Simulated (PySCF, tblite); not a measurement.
# C3H12FGe2N: geometry, infrared bands and NMR shifts

Aim: predict the infrared bands and NMR shifts of C3H12FGe2N (`C[CH2][Ge@@H]([NH2])[C@H](F)[GeH3]`).

Programs: tblite 0.8.0 and PySCF 2.14.0, with density-fitted response routines of our own. Each step states its level of theory. These are calculated values for one molecule in the gas phase, unless marked as measured. Atoms count from 0, in the outputs and in this text.

### Step 1. The starting structure

19 atoms, charge 0, multiplicity 1; geometry from: force field or distance geometry start.

Bonds of the start (Å): C0–C1 1.50, C1–Ge2 1.97, Ge2–N3 1.88, Ge2–C4 1.92, C4–F5 1.38, C4–Ge6 1.93, C0–H7 1.11, C0–H8 1.11, C0–H9 1.12, C1–H10 1.11, C1–H11 1.12, Ge2–H12 1.55, N3–H13 1.04, N3–H14 1.06, C4–H15 1.12, Ge6–H16 1.55, Ge6–H17 1.56, Ge6–H18 1.56.

### Step 2. Relaxing the molecule with GFN2-xTB

Job settings and geometry (Å):

```
{"job": {"kind": "relax", "xc": "GFN2-xTB", "basis": "xTB"}, "charge": 0, "multiplicity": 1}
C     -2.133100     1.121500     0.977700
C     -1.940200    -0.089800     0.108800
Ge    -0.112300    -0.807300     0.289700
N      0.069700    -1.977700    -1.165400
C      1.115300     0.668800     0.185900
F      0.846200     1.364400    -0.974900
Ge     2.973300     0.163900     0.248600
H     -1.486000     1.034900     1.873100
H     -1.930900     2.077300     0.443900
H     -3.214600     1.166600     1.276600
H     -2.062600     0.171200    -0.962100
H     -2.691500    -0.872400     0.387700
H     -0.019800    -1.568200     1.636800
H     -0.023600    -1.390100    -2.023100
H     -0.775000    -2.607500    -1.111900
H      0.891300     1.350300     1.040500
H      3.562200     0.169700    -1.180100
H      3.711200     1.260200     1.068400
H      3.210700    -1.226900     0.902400
```

Launch:

```bash
$ OMP_NUM_THREADS=1 python probes_run.py task.json out
```

The driver reads the jobs from task.json and runs them one after another.

The program printed:

```text
step      E/eV     max force
  0    -652.95792    1.838
  1    -653.15831    0.922
  2    -653.24178    0.467
  3    -653.27188    0.391
  4    -653.29859    0.404
  5    -653.32115    0.352
  6    -653.34504    0.359
  7    -653.36287    0.319
  8    -653.38098    0.390
  9    -653.40081    0.376
 10    -653.41834    0.280
 11    -653.42988    0.238
 12    -653.43880    0.249
 13    -653.44786    0.295
 14    -653.45760    0.258
 15    -653.46662    0.218
 16    -653.47328    0.178
 17    -653.47873    0.194
 18    -653.48486    0.212
 19    -653.49153    0.240
 20    -653.49757    0.200
 21    -653.50194    0.149
 22    -653.50493    0.136
 23    -653.50789    0.181
 24    -653.51163    0.195
 25    -653.51545    0.145
 26    -653.51827    0.131
 27    -653.51999    0.116
 28    -653.52139    0.144
 29    -653.52292    0.130
 30    -653.52440    0.081
 31    -653.52567    0.083
 32    -653.52701    0.121
 33    -653.52887    0.169
 34    -653.53137    0.167
 35    -653.53406    0.113
 36    -653.53631    0.098
 37    -653.53825    0.119
 38    -653.54029    0.149
 39    -653.54205    0.117
 40    -653.54300    0.071
 41    -653.54362    0.045
 42    -653.54405    0.054
 43    -653.54485    0.062
 44    -653.54552    0.066
 45    -653.54634    0.066
 46    -653.54721    0.073
 47    -653.54842    0.072
 48    -653.54981    0.091
 49    -653.55105    0.083
 50    -653.55190    0.066
 51    -653.55262    0.058
 52    -653.55340    0.057
 53    -653.55413    0.060
 54    -653.55464    0.049
 55    -653.55498    0.044
 56    -653.55529    0.044
 57    -653.55563    0.054
 58    -653.55591    0.039
 59    -653.55614    0.035
 60    -653.55641    0.041
 61    -653.55690    0.071
 62    -653.55766    0.105
 63    -653.55856    0.104
 64    -653.55938    0.065
 65    -653.56017    0.074
 66    -653.56125    0.096
 67    -653.56310    0.141
 68    -653.56561    0.150
 69    -653.56789    0.097
 70    -653.56960    0.109
 71    -653.57128    0.116
 72    -653.57280    0.136
 73    -653.57513    0.130
 74    -653.57636    0.093
 75    -653.57728    0.055
 76    -653.57813    0.096
 77    -653.57936    0.127
 78    -653.58070    0.127
 79    -653.58142    0.072
 80    -653.58224    0.059
 81    -653.58263    0.045
 82    -653.58333    0.063
 83    -653.58389    0.076
 84    -653.58469    0.069
 85    -653.58520    0.043
 86    -653.58553    0.039
 87    -653.58573    0.043
 88    -653.58595    0.039
 89    -653.58617    0.032
 90    -653.58637    0.026
 91    -653.58652    0.028
 92    -653.58667    0.022
 93    -653.58683    0.029
 94    -653.58702    0.035
 95    -653.58722    0.033
 96    -653.58740    0.032
 97    -653.58757    0.032
 98    -653.58774    0.035
 99    -653.58795    0.036
100    -653.58820    0.035
101    -653.58847    0.040
102    -653.58871    0.032
103    -653.58890    0.028
104    -653.58908    0.039
105    -653.58925    0.036
106    -653.58940    0.036
107    -653.58954    0.030
108    -653.58964    0.021
109    -653.58973    0.021
110    -653.58981    0.023
111    -653.58991    0.029
112    -653.59004    0.029
113    -653.59019    0.035
114    -653.59034    0.028
115    -653.59052    0.036
116    -653.59075    0.039
117    -653.59104    0.053
118    -653.59133    0.062
119    -653.59158    0.052
120    -653.59177    0.030
121    -653.59195    0.042
122    -653.59216    0.048
123    -653.59233    0.030
124    -653.59239    0.018
125    -653.59245    0.015
126    -653.59251    0.018
127    -653.59261    0.024
128    -653.59272    0.022
129    -653.59282    0.019
130    -653.59291    0.018
131    -653.59299    0.016
132    -653.59305    0.016
133    -653.59311    0.013
134    -653.59314    0.012
135    -653.59317    0.011
136    -653.59319    0.009
```

Step by step: (not every step is listed)

```
step  energy from step 0 (eV)  largest force (eV/Å)
   0                   0.0000                1.8383
   1                  -0.2004                0.9225
   2                  -0.2839                0.4668
   3                  -0.3140                0.3907
   4                  -0.3407                0.4044
   5                  -0.3632                0.3517
   6                  -0.3871                0.3590
   7                  -0.4050                0.3191
   8                  -0.4231                0.3902
  20                  -0.5397                0.1999
  32                  -0.5691                0.1213
  44                  -0.5876                0.0657
  56                  -0.5974                0.0444
  68                  -0.6077                0.1500
  80                  -0.6243                0.0591
  92                  -0.6288                0.0221
 104                  -0.6312                0.0389
 116                  -0.6328                0.0394
 128                  -0.6348                0.0221
 131                  -0.6351                0.0163
 132                  -0.6351                0.0157
 133                  -0.6352                0.0129
 134                  -0.6352                0.0124
 135                  -0.6353                0.0110
 136                  -0.6353                0.0094
```

Close pairs (by a distance rule), those that changed most:

```
   bond  before (Å)  after (Å)  change (Å)
 Ge2–C4       1.923      1.997      +0.075
Ge6–H18       1.555      1.492      -0.063
Ge6–H16       1.545      1.489      -0.056
Ge6–H17       1.555      1.499      -0.056
 Ge2–N3       1.876      1.823      -0.053
 C4–Ge6       1.926      1.974      +0.048
 N3–H14       1.055      1.011      -0.044
  C0–H9       1.123      1.089      -0.034
```

The final coordinates are the input of the step that follows.

### Step 3. Harmonic vibrations with GFN2-xTB

Job settings and geometry (Å):

```
{"job": {"kind": "ir", "xc": "GFN2-xTB", "basis": "xTB"}, "charge": 0, "multiplicity": 1}
C     -2.397547     1.102324     1.093945
C     -2.049317     0.063102     0.038335
Ge    -0.242970    -0.756074     0.315884
N      0.322185    -1.910449    -0.977450
C      1.156232     0.668895     0.349633
F      0.836415     1.575657    -0.672019
Ge     3.011234     0.076461     0.025604
H     -2.357749     0.667110     2.091035
H     -1.696731     1.933148     1.054251
H     -3.399577     1.495367     0.929851
H     -2.065176     0.525173    -0.950580
H     -2.798925    -0.730932     0.034564
H     -0.162220    -1.562846     1.596584
H      0.496068    -1.484833    -1.879009
H     -0.249524    -2.729994    -1.130051
H      1.095333     1.243145     1.277778
H      3.132729    -0.587845    -1.301661
H      3.903584     1.281078     0.027281
H      3.456150    -0.859237     1.098890
```

The program printed:

```text
mode    cm-1     km/mol
  1      18.2      1.14
  2      36.1      0.05
  3      67.6      0.96
  4      95.0      0.70
  5     109.5      1.27
  6     114.0      2.74
  7     157.7      2.05
  8     198.8     43.09
  9     209.2      3.14
 10     225.2      1.83
 11     260.4      4.99
 12     278.7     19.53
 13     420.8     11.71
 14     498.8     70.79
 15     523.1      7.53
 16     568.5    184.38
 17     570.4     37.43
 18     612.6     87.02
 19     632.3    170.35
 20     675.8     32.87
 21     697.9    183.57
 22     730.3    222.88
 23     756.3    269.73
 24     803.7    111.32
 25     831.9    115.37
 26     852.7     81.91
 27     951.1     63.68
 28     967.8      4.05
 29    1005.7      6.16
 30    1039.9     35.44
 31    1069.8     10.62
 32    1231.3      5.40
 33    1233.3     14.92
 34    1251.5      4.28
 35    1412.2      0.92
 36    1456.0      0.14
 37    1496.5     36.69
 38    1497.9      3.61
 39    1504.3      3.95
 40    1895.7    409.99
 41    1983.7    200.33
 42    2073.3    425.16
 43    2107.4    418.42
 44    2909.8     39.55
 45    2947.1     48.66
 46    2960.4     30.24
 47    3011.9     51.47
 48    3016.3     45.42
 49    3030.1     24.45
 50    3406.7      1.51
 51    3435.9      2.85
```

The strongest bands and the atoms that carry them (share of the mass-weighted mode):

```
cm⁻¹  km/mol                                  atoms
 568   184.4   N3 45 %, H13 12 %, C1 12 %, H14 11 %
 698   183.6                      C4 63 %, H15 13 %
 730   222.9  H12 21 %, H11 21 %, H10 19 %, C1 14 %
 756   269.7           H17 29 %, H18 27 %, H16 24 %
1896   410.0                               H12 98 %
1984   200.3           H17 66 %, H18 21 %, H16 13 %
2073   425.2           H18 47 %, H17 33 %, H16 19 %
2107   418.4                     H16 67 %, H18 31 %
```

### Step 4. Nuclear shieldings: PBE0/pcSseg-1

Same as in step 3 but for these lines:

```diff
@@ -1,2 +1,2 @@
-{"job": {"kind": "ir", "xc": "GFN2-xTB", "basis": "xTB"}, "charge": 0, "multiplicity": 1}
+{"job": {"kind": "nmr", "xc": "PBE0", "basis": "pcSseg-1"}, "charge": 0, "multiplicity": 1}
 C     -2.397547     1.102324     1.093945
```

Method: GIAO PBE0/pcSseg-1 NMR shielding, non-relativistic, gas phase.

The program printed:

```text
coarse grid: 70456 points
cycle   1  E = -4428.6798274941  dE = -9.481e-01  |g| = 1.323e+00  |ddm| = 3.954e+00
cycle   2  E = -4428.5747346144  dE =  1.051e-01  |g| = 1.471e+00  |ddm| = 1.445e+00
cycle   3  E = -4428.8245420710  dE = -2.498e-01  |g| = 1.980e-01  |ddm| = 9.637e-01
cycle   4  E = -4428.8304902698  dE = -5.948e-03  |g| = 7.956e-02  |ddm| = 1.524e-01
cycle   5  E = -4428.8313642481  dE = -8.740e-04  |g| = 9.841e-03  |ddm| = 4.805e-02
cycle   6  E = -4428.8313849195  dE = -2.067e-05  |g| = 2.860e-03  |ddm| = 1.132e-02
cycle   7  E = -4428.8313867332  dE = -1.814e-06  |g| = 7.822e-04  |ddm| = 3.030e-03
final grid: 146760 points
cycle   8  E = -4428.8313607297  dE = -8.177e-08  |g| = 9.327e-04  |ddm| = 2.670e-03
cycle   9  E = -4428.8313605933  dE =  1.364e-07  |g| = 1.220e-03  |ddm| = 1.942e-03
cycle  10  E = -4428.8313609221  dE = -3.288e-07  |g| = 1.210e-04  |ddm| = 1.060e-03
cycle  11  E = -4428.8313609245  dE = -2.396e-09  |g| = 2.107e-05  |ddm| = 8.200e-05
cycle  12  E = -4428.8313609245  dE = -7.640e-11  |g| = 4.111e-06  |ddm| = 1.761e-05
converged SCF energy = -4428.8313609245

GIAO shielding tensors (ppm)
atom      isotropic    diamagn.    paramagn.     s11        s22        s33       span
  0 C      176.677     246.779     -70.103    169.599    172.130    188.301     18.701
  1 C      170.949     252.796     -81.847    155.435    168.566    188.847     33.412
  2 Ge    1338.368    2756.280   -1417.912   1206.863   1335.924   1472.317    265.454
  3 N      259.185     319.468     -60.284    235.395    255.075    287.084     51.690
  4 C       98.380     250.425    -152.045     39.497     74.425    181.217    141.720
  5 F      469.036     478.031      -8.995    412.143    478.997    515.968    103.825
  6 Ge    1573.859    2754.054   -1180.195   1495.006   1560.916   1665.653    170.647
  7 H       30.655      29.826       0.829     25.890     29.026     37.048     11.158
  8 H       30.461      31.088      -0.627     24.631     30.750     36.002     11.371
  9 H       30.261      27.435       2.827     24.851     27.201     38.731     13.880
 10 H       30.348      32.963      -2.615     26.129     29.285     35.629      9.500
 11 H       30.665      31.414      -0.749     25.145     29.668     37.183     12.038
 12 H       26.967      30.508      -3.541     20.497     22.275     38.128     17.631
 13 H       31.628      33.680      -2.051     23.994     28.618     42.272     18.278
 14 H       31.745      31.605       0.140     23.160     27.039     45.037     21.877
 15 H       25.837      31.875      -6.038     24.044     26.173     27.294      3.249
 16 H       27.832      28.924      -1.093     20.257     25.105     38.133     17.876
 17 H       27.873      28.151      -0.278     21.082     22.484     40.052     18.970
 18 H       28.015      28.301      -0.286     20.990     23.274     39.782     18.792
```

Run time: 67 s. Hardware: 1 thread of Arm Neoverse V1, shared host; peak memory 1 GiB.

The references, computed at this level on geometries of the same kind, shield at (ppm): ¹H TMS 31.72, ¹³C TMS 186.9, ¹⁹F CFCl3 170.9, ¹⁵N NH3 267.7, ⁷³Ge GeMe4 1331. Their shielding less the atom's gives the shift. The references are single molecules in the gas phase, so shifts against H2O, NH3, PH3, H3PO4 or CFCl3 are not on the usual liquid scales and can be off by tens of ppm. Atoms listed in one row are averaged.

```
        atoms                                 environment  σ (ppm)  δ (ppm)
           C4                 sp3 CH bonded to F and 2 Ge     98.4     88.5
           C1                        sp3 CH2 bonded to Ge    170.9     16.0
           C0                               methyl carbon    176.7     10.2
          H15  hydrogen on an sp3 CH bonded to F and 2 Ge    25.84     5.88
          H12    hydrogen on a germanium bonded to 2 C, N    26.97     4.75
H16, H17, H18         hydrogen on a germanium bonded to C    27.91     3.81
          H10         hydrogen on an sp3 CH2 bonded to Ge    30.35     1.37
   H7, H8, H9                 hydrogen on a methyl carbon    30.46     1.26
          H11         hydrogen on an sp3 CH2 bonded to Ge    30.67     1.05
     H13, H14         hydrogen on a nitrogen bonded to Ge    31.69     0.03
          Ge2               germanium bonded to 2 C, N, H     1338       -7
          Ge6                  germanium bonded to C, 3 H     1574     -243
           N3                  nitrogen bonded to Ge, 2 H    259.2      8.5
           F5                   fluorine on an sp3 carbon    469.0   -298.1
```

The run also stored atomic charges by several schemes (e):

```
atoms  Mulliken    IAO  Hirshfeld  ESP fit
   C0     -0.28  -0.41      -0.12    -0.15
   C1     -0.53  -0.51      -0.15    -0.20
  Ge2      0.81   0.87       0.40     0.58
   N3     -0.68  -0.80      -0.32    -0.99
   C4     -0.36  -0.30      -0.10    -0.12
   F5     -0.35  -0.33      -0.13    -0.18
  Ge6      0.30   0.49       0.29     0.18
```

Mayer bond orders: C0–C1 1.03, C1–Ge2 0.93, Ge2–N3 0.94, Ge2–C4 0.83, C4–F5 0.77, C4–Ge6 0.86.

### Step 5. Results

| quantity | value |
| --- | --- |
| strongest single infrared mode (GFN2-xTB) | 2073 cm⁻¹, 425 km/mol |
| zero-point energy (GFN2-xTB) | 85.5 kcal/mol |
| ¹³C shifts against TMS (PBE0/pcSseg-1) | 88.5, 16.0, 10.2 ppm |
| ¹H shifts against TMS (PBE0/pcSseg-1, means over atoms taken as alike) | 5.88, 4.75, 3.81, 1.37, 1.26, 1.05, 0.03 ppm |
| ⁷³Ge shifts against GeMe4 (PBE0/pcSseg-1) | -7, -243 ppm |
| ¹⁵N shifts against NH3 (PBE0/pcSseg-1) | 8.5 ppm |
| ¹⁹F shifts against CFCl3 (PBE0/pcSseg-1) | -298.1 ppm |

What this shows: The optimisation took 136 steps and gained 0.635 eV; among the close pairs (by a distance rule), Ge2–C4 changed most, from 1.923 to 1.997 Å. No mode is imaginary among the 51: a minimum at this level. The strongest single mode, at 2073 cm⁻¹, moves mainly H18 and H17. Unscaled tight-binding wavenumbers are off by several per cent, some by more. Its intensities can rank the bands wrongly. C4 (sp3 CH bonded to F and 2 Ge) lies farthest downfield among carbon, at 88.5 ppm; pulled downfield by the heteroatom. H15 (hydrogen on an sp3 CH bonded to F and 2 Ge) lies farthest downfield among hydrogen, at 5.88 ppm; its carbon carries F, an electronegative neighbour. At PBE0/pcSseg-1: Shielding is most anisotropic at Ge2 (span 265 ppm, paramagnetic term -1418 ppm). Spin-orbit coupling is left out, which matters for shieldings and couplings at and beside the heavy atoms.
